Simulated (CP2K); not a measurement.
# PM3 run of C3H4Se (SMILES C#CC[SeH]), part 2 of 2

CP2K 2026.2. Earlier steps stand in the parts before.

**3. The distorted shape at the same level**

qs.inp reads:

```
&GLOBAL
   PROJECT_NAME qs
   RUN_TYPE ENERGY_FORCE
   PRINT_LEVEL MEDIUM
&END GLOBAL
&FORCE_EVAL
   METHOD Quickstep
   &DFT
      &QS
         METHOD PM3
         EPS_DEFAULT 1.0E-10
         &SE
            &COULOMB
               CUTOFF [angstrom] 50
               RC_RANGE [angstrom] 0
            &END COULOMB
            &EXCHANGE
               CUTOFF [angstrom] 50
               RC_RANGE [angstrom] 0
            &END EXCHANGE
         &END SE
      &END QS
      &POISSON
         PERIODIC NONE
         POISSON_SOLVER ANALYTIC
      &END POISSON
      &SCF
         SCF_GUESS ATOMIC
         EPS_SCF 1.0E-06
         MAX_SCF 100
         ADDED_MOS 4
         &DIAGONALIZATION
            ALGORITHM STANDARD
         &END DIAGONALIZATION
         &MIXING
            METHOD DIRECT_P_MIXING
            ALPHA 0.4
         &END MIXING
      &END SCF
      &PRINT
         &MOMENTS
            PERIODIC F
            REFERENCE COM
            MAX_MOMENT 1
         &END MOMENTS
         &MO ON
            ENERGIES T
            OCCUPATION_NUMBERS T
            NDIGITS 6
            &EACH
               QS_SCF 0
            &END EACH
            ADD_LAST NUMERIC
         &END MO
         &HIRSHFELD OFF
         &END HIRSHFELD
      &END PRINT
   &END DFT
   &SUBSYS
      &CELL
         ABC 12.6 15.1 13.2
         PERIODIC NONE
      &END CELL
      &COORD
         C     -0.721281     1.682713    -1.053621
         C     -0.236753     0.882444    -0.346225
         C      0.461137    -0.110374     0.460316
         Se    -0.459600    -2.049081     0.003619
         H     -1.191470     2.444640    -1.741855
         H      0.143889    -0.057452     1.488373
         H      1.453220    -0.139559     0.284317
         H      0.467021    -2.660292     0.979829
      &END COORD
      &TOPOLOGY
         &CENTER_COORDINATES
         &END CENTER_COORDINATES
      &END TOPOLOGY
   &END SUBSYS
   &PRINT
      &FORCES ON
      &END FORCES
   &END PRINT
&END FORCE_EVAL
```

The run is started by

```console
OMP_NUM_THREADS=1 cp2k.psmp qs.inp > qs.out
```

Standard output:

```text
CP2K| version string:                                       CP2K version 2026.2
 CP2K| Input file name                                                    qs.inp

 GLOBAL| Basis set file name                                           BASIS_SET
 GLOBAL| Potential file name                                           POTENTIAL
 GLOBAL| Coordinate file name                                      __STD_INPUT__
 GLOBAL| Method name                                                        CP2K
 GLOBAL| Project name                                                         qs
 GLOBAL| Run type                                                   ENERGY_FORCE
 GLOBAL| FFT library                                                       FFTW3
 GLOBAL| Diagonalization library                                       ScaLAPACK
 GLOBAL| Global print level                                               MEDIUM
 GLOBAL| Total number of message passing processes                             1
 GLOBAL| Number of threads for this process                                    1
 GLOBAL| CPU model name                                                  UNKNOWN

 CELL| Volume [angstrom^3]:                                          2511.432000
 CELL| Vector a [angstrom]:      12.600     0.000     0.000   |a| =    12.600000
 CELL| Vector b [angstrom]:       0.000    15.100     0.000   |b| =    15.100000
 CELL| Vector c [angstrom]:       0.000     0.000    13.200   |c| =    13.200000
 CELL| Angle (b,c), alpha [degree]:                                    90.000000
 CELL| Angle (a,c), beta  [degree]:                                    90.000000
 CELL| Angle (a,b), gamma [degree]:                                    90.000000
 CELL| Numerically orthorhombic:                                             YES
 CELL| Periodicity                                                          NONE

 GENERATE|  Preliminary Number of Bonds generated:                             0
 GENERATE|  Achieved consistency in connectivity generation.

                                   2008 - 2015

 SEMIEMPIRICAL|                             Coulomb Integral cutoff/taper values
 SEMIEMPIRICAL| Cutoff [a.u.]                                             94.486
 SEMIEMPIRICAL| Taper  [a.u.]                                             94.486
 SEMIEMPIRICAL| Range  [a.u.]                                              0.000

 SEMIEMPIRICAL|                            Exchange Integral cutoff/taper values
 SEMIEMPIRICAL| Cutoff [a.u.]                                             94.486
 SEMIEMPIRICAL| Taper  [a.u.]                                             94.486
 SEMIEMPIRICAL| Range  [a.u.]                                              0.000

 ATOMIC KIND INFORMATION

  1. Atomic kind: C                                     Number of atoms:       3

     Orbital Basis Set                                             Carbon_STO-6G

       Number of orbital shell sets:                                           2
       Number of orbital shells:                                               2
       Number of primitive Cartesian functions:                               12
       Number of Cartesian basis functions:                                    4
       Number of spherical basis functions:                                    4
       Norm type:                                                              2

     AE Potential information for                                         Carbon
       Gaussian exponent of the core charge distribution:               3.373250
       Electronic configuration (s p d ...):                       2   2   0   0

  2. Atomic kind: Se                                    Number of atoms:       1

     Orbital Basis Set                                           Selenium_STO-6G

       Number of orbital shell sets:                                           2
       Number of orbital shells:                                               2
       Number of primitive Cartesian functions:                               12
       Number of Cartesian basis functions:                                    4
       Number of spherical basis functions:                                    4
       Norm type:                                                              2

     AE Potential information for                                       Selenium
       Gaussian exponent of the core charge distribution:               1.486326
       Electronic configuration (s p d ...):                       2   4   0   0

  3. Atomic kind: H                                     Number of atoms:       4

     Orbital Basis Set                                           Hydrogen_STO-6G

       Number of orbital shell sets:                                           1
       Number of orbital shells:                                               1
       Number of primitive Cartesian functions:                                6
       Number of Cartesian basis functions:                                    1
       Number of spherical basis functions:                                    1
       Norm type:                                                              2

     AE Potential information for                                       Hydrogen
       Gaussian exponent of the core charge distribution:              12.500000
       Electronic configuration (s p d ...):                       1   0   0   0

 MOLECULE KIND INFORMATION

 All atoms are their own molecule, skipping detailed information

 TOTAL NUMBERS AND MAXIMUM NUMBERS

  Total number of            - Atomic kinds:                                   3
                             - Atoms:                                          8
                             - Shell sets:                                    12
                             - Shells:                                        12
                             - Primitive Cartesian functions:                 72
                             - Cartesian basis functions:                     20
                             - Spherical basis functions:                     20

  Maximum angular momentum of the orbital basis functions:                     1

 MODULE QUICKSTEP: ATOMIC COORDINATES IN ANGSTROM

   Atom Kind Element         X             Y             Z       Z(eff)     Mass
      1    1 C     6      5.447844      9.340539      5.673120   4.0000  12.0107
      2    1 C     6      5.932372      8.540270      6.380516   4.0000  12.0107
      3    1 C     6      6.630262      7.547452      7.187057   4.0000  12.0107
      4    2 Se   34      5.709525      5.608745      6.730360   6.0000  78.9600
      5    3 H     1      4.977655     10.102466      4.984886   1.0000   1.0079
      6    3 H     1      6.313014      7.600374      8.215114   1.0000   1.0079
      7    3 H     1      7.622345      7.518267      7.011058   1.0000   1.0079
      8    3 H     1      6.636146      4.997534      7.706570   1.0000   1.0079

 SCF PARAMETERS         Density guess:                                    ATOMIC
                        --------------------------------------------------------
                        max_scf:                                             100
                        max_scf_history:                                       0
                        max_diis:                                              4
                        --------------------------------------------------------
                        eps_scf:                                        1.00E-06
                        eps_scf_history:                                0.00E+00
                        eps_diis:                                       1.00E-01
                        eps_eigval:                                     1.00E-05
                        --------------------------------------------------------
                        level_shift [a.u.]:                             0.000000
                        added MOs                                         4    0
                        --------------------------------------------------------
                        Mixing method:                           DIRECT_P_MIXING
                        --------------------------------------------------------
                        No outer SCF

 PW_GRID| Information for grid number                                          1
 PW_GRID| Cutoff [a.u.]                                                      1.0
 PW_GRID| spherical cutoff:                                                   NO
 PW_GRID|   Bounds   1             -6       5                Points:          12
 PW_GRID|   Bounds   2             -7       7                Points:          15
 PW_GRID|   Bounds   3             -6       5                Points:          12
 PW_GRID| Volume element (a.u.^3)   7.846         Volume (a.u.^3)     16947.9834
 PW_GRID| Grid span                                                    FULLSPACE

 POISSON| Solver                                                        ANALYTIC
 POISSON| Periodicity                                                       NONE

 Extrapolation method: initial_guess

 Number of electrons:                                                         22
 Number of occupied orbitals:                                                 11
 Number of molecular orbitals:                                                15

 Number of orbital functions:                                                 20
 Number of independent orbital functions:                                     20

 SCF WAVEFUNCTION OPTIMIZATION

  Step     Update method      Time    Convergence         Total energy    Change
  ------------------------------------------------------------------------------
     1 P_Mix/Diag. 0.40E+00    0.0     0.73832677       -17.1364833962 -1.71E+01
     2 P_Mix/Diag. 0.40E+00    0.0     0.46635132       -18.8211952557 -1.68E+00
     3 P_Mix/Diag. 0.40E+00    0.0     0.28998936       -20.0902457426 -1.27E+00
     4 P_Mix/Diag. 0.40E+00    0.0     0.18002437       -20.9504659862 -8.60E-01
     5 P_Mix/Diag. 0.40E+00    0.0     0.13842773       -21.5041201186 -5.54E-01
     6 P_Mix/Diag. 0.40E+00    0.0     0.10581656       -21.8506074638 -3.46E-01
     7 P_Mix/Diag. 0.40E+00    0.0     0.07874384       -22.0640001562 -2.13E-01
     8 DIIS/Diag.  0.28E-02    0.0     0.08277009       -22.1941876185 -1.30E-01
     9 DIIS/Diag.  0.63E-03    0.0     0.00393599       -22.3932540644 -1.99E-01
    10 DIIS/Diag.  0.45E-03    0.0     0.00238560       -22.3932548196 -7.55E-07
    11 DIIS/Diag.  0.21E-03    0.0     0.00078864       -22.3932553602 -5.41E-07
    12 DIIS/Diag.  0.82E-04    0.0     0.00043599       -22.3932560938 -7.34E-07
    13 DIIS/Diag.  0.84E-05    0.0     0.00003445       -22.3932561803 -8.65E-08
    14 DIIS/Diag.  0.38E-05    0.0     0.00002442       -22.3932561822 -1.88E-09
    15 DIIS/Diag.  0.12E-05    0.0     0.00000880       -22.3932561826 -4.14E-10
    16 DIIS/Diag.  0.32E-06    0.0     0.00000099       -22.3932561826 -3.95E-11

  *** SCF run converged in    16 steps ***

  Core-core repulsion energy [eV]:                           1093.20494907731563
  Core Hamiltonian energy [eV]:                              -933.97918827185970
  Two-electron integral energy [eV]:                        -1537.15450117858109
  Electronic energy [eV]:                                   -1702.55643886115035

  Total energy [eV]:                                         -609.35148978383472

  Atomic reference energy [eV]:                               612.38141625294338
  Heat of formation [kcal/mol]:                                69.87176980394467

 MO| EIGENVALUES AND OCCUPATION NUMBERS
 MO|
 MO|  Index      Eigenvalue [a.u.]        Eigenvalue [eV]             Occupation
 MO|      1              -1.252659             -34.086592               2.000000
 MO|      2              -1.016710             -27.666082               2.000000
 MO|      3              -0.696683             -18.957699               2.000000
 MO|      4              -0.653460             -17.781540               2.000000
 MO|      5              -0.598926             -16.297616               2.000000
 MO|      6              -0.584053             -15.892888               2.000000
 MO|      7              -0.505053             -13.743182               2.000000
 MO|      8              -0.436373             -11.874320               2.000000
 MO|      9              -0.426534             -11.606591               2.000000
 MO|     10              -0.388896             -10.582387               2.000000
 MO|     11              -0.342894              -9.330608               2.000000
 MO|     12              -0.038698              -1.053038               0.000000
 MO|     13               0.002235               0.060825               0.000000
 MO|     14               0.059658               1.623385               0.000000
 MO|     15               0.071432               1.943752               0.000000
 MO| Sum:                                                              22.000000
 MO| E(Fermi):           -0.342894 a.u.         -9.330608 eV
 MO| Band gap:            0.304195 a.u.          8.277571 eV

 POPULATION ANALYSIS

  # Atom   Element   Kind        Atomic population                    Net charge
       1      C         1                 4.133243                     -0.133243
       2      C         1                 4.212746                     -0.212746
       3      C         1                 3.914992                      0.085008
       4      Se        2                 6.069377                     -0.069377
       5      H         3                 0.794368                      0.205632
       6      H         3                 0.918559                      0.081441
       7      H         3                 0.919203                      0.080797
       8      H         3                 1.037512                     -0.037512
 # Total charge                          22.000000                     -0.000000

 SE_DIPOLE| Dipole type                                             non-periodic
 SE_DIPOLE| Moment [a.u.]          -0.46477703      -0.61380832      -0.27634908
 SE_DIPOLE| Moment [Debye]         -1.18134525      -1.56014499      -0.70240923
 SE_DIPOLE| Derivative [a.u.]       0.00000000       0.00000000       0.00000000

 ENERGY| Total FORCE_EVAL ( QS ) energy [hartree]            -22.393256182634964

 FORCES| Atomic forces [hartree/bohr]
 FORCES|   Atom     x               y               z               |f|
 FORCES|      1 -3.63509316E-02  5.45241083E-02 -4.78782500E-02   8.11578427E-02
 FORCES|      2  3.89917960E-02 -5.68531711E-02  3.74013006E-02   7.84315020E-02
 FORCES|      3 -1.10058260E-01 -1.47061261E-02 -2.50199548E-02   1.13820424E-01
 FORCES|      4  2.79570221E-02  4.86129064E-02  9.56052895E-03   5.68877269E-02
 FORCES|      5  1.60580946E-02 -2.63966925E-02  2.46158381E-02   3.95042689E-02
 FORCES|      6  3.35228092E-03  4.55655791E-03  1.42263187E-02   1.53097404E-02
 FORCES|      7  6.33862359E-02 -5.44895020E-03 -1.05726374E-02   6.44925315E-02
 FORCES|      8 -3.33623796E-03 -4.28863274E-03 -2.33314414E-03   5.91324074E-03
 FORCES| Sum     2.84494650E-16 -2.84494650E-16  2.67147415E-16
 FORCES| Total atomic force                                       4.82951502E-16

 MEMORY| Estimated peak process memory [MiB]                                 138

 -------------------------------------------------------------------------------
 ----                             MULTIGRID INFO                            ----
 -------------------------------------------------------------------------------
 total grid count     :           930              cutoff [a.u.]            1.00

 -------------------------------------------------------------------------------
 -                                                                             -
 -                                T I M I N G                                  -
 -                                                                             -
 -------------------------------------------------------------------------------
 SUBROUTINE                       CALLS  ASD         SELF TIME        TOTAL TIME
                                MAXIMUM       AVERAGE  MAXIMUM  AVERAGE  MAXIMUM
 CP2K                                 1  1.0    0.002    0.002    0.023    0.023
 qs_forces                            1  2.0    0.000    0.000    0.018    0.018
 qs_energies                          1  3.0    0.000    0.000    0.017    0.017
 scf_env_do_scf                       1  4.0    0.000    0.000    0.016    0.016
 scf_env_do_scf_inner_loop           16  5.0    0.000    0.000    0.016    0.016
 qs_scf_new_mos                      16  6.0    0.000    0.000    0.011    0.011
 calculate_dm_sparse                 16  7.0    0.000    0.000    0.007    0.007
 cp_dbcsr_plus_fm_fm_t               16  8.0    0.000    0.000    0.007    0.007
 dbcsr_multiply_generic              16  9.0    0.000    0.000    0.005    0.005
 rebuild_ks_matrix                   17  6.8    0.000    0.000    0.004    0.004
 build_se_fock_matrix                17  7.8    0.000    0.000    0.004    0.004
 qs_ks_update_qs_env                 16  6.0    0.000    0.000    0.003    0.003
 build_fock_matrix_coulomb           17  8.8    0.001    0.001    0.003    0.003
 make_m2s                            32 10.0    0.000    0.000    0.003    0.003
 qs_init_subsys                       1  2.0    0.000    0.000    0.002    0.002
 -------------------------------------------------------------------------------

 -------------------------------------------------------------------------------
```

Wall time 0.22 s (1 thread of Arm Neoverse V2, shared host).

**4. What came out**

This closing draws on all 2 parts.

Level: PM3.

```
                                                  quantity          value
                                 first shape: total energy   -22.41749 Eh
                                first shape: dipole moment         1.78 D
                                  first shape: HOMO energy       -9.39 eV
                                  first shape: LUMO energy       -0.94 eV
                                first shape: HOMO–LUMO gap        8.45 eV
    first shape: heat of formation at this unrelaxed shape  54.7 kcal/mol
                     first shape: largest force on an atom     1.283 eV/Å
                             distorted shape: total energy   -22.39326 Eh
                            distorted shape: dipole moment         2.08 D
                              distorted shape: HOMO energy       -9.33 eV
                              distorted shape: LUMO energy       -1.05 eV
                            distorted shape: HOMO–LUMO gap        8.28 eV
distorted shape: heat of formation at this unrelaxed shape  69.9 kcal/mol
                 distorted shape: largest force on an atom     5.853 eV/Å
                    energy change with the atoms displaced       0.659 eV
```

What this shows: With the atoms displaced the energy rises by 0.66 eV (63.6 kJ/mol). The first shape isn't relaxed at this level, so the change isn't measured from a minimum. The largest force (first shape) is 1.28 eV/Å: the shape isn't a stationary point for this species at this level.
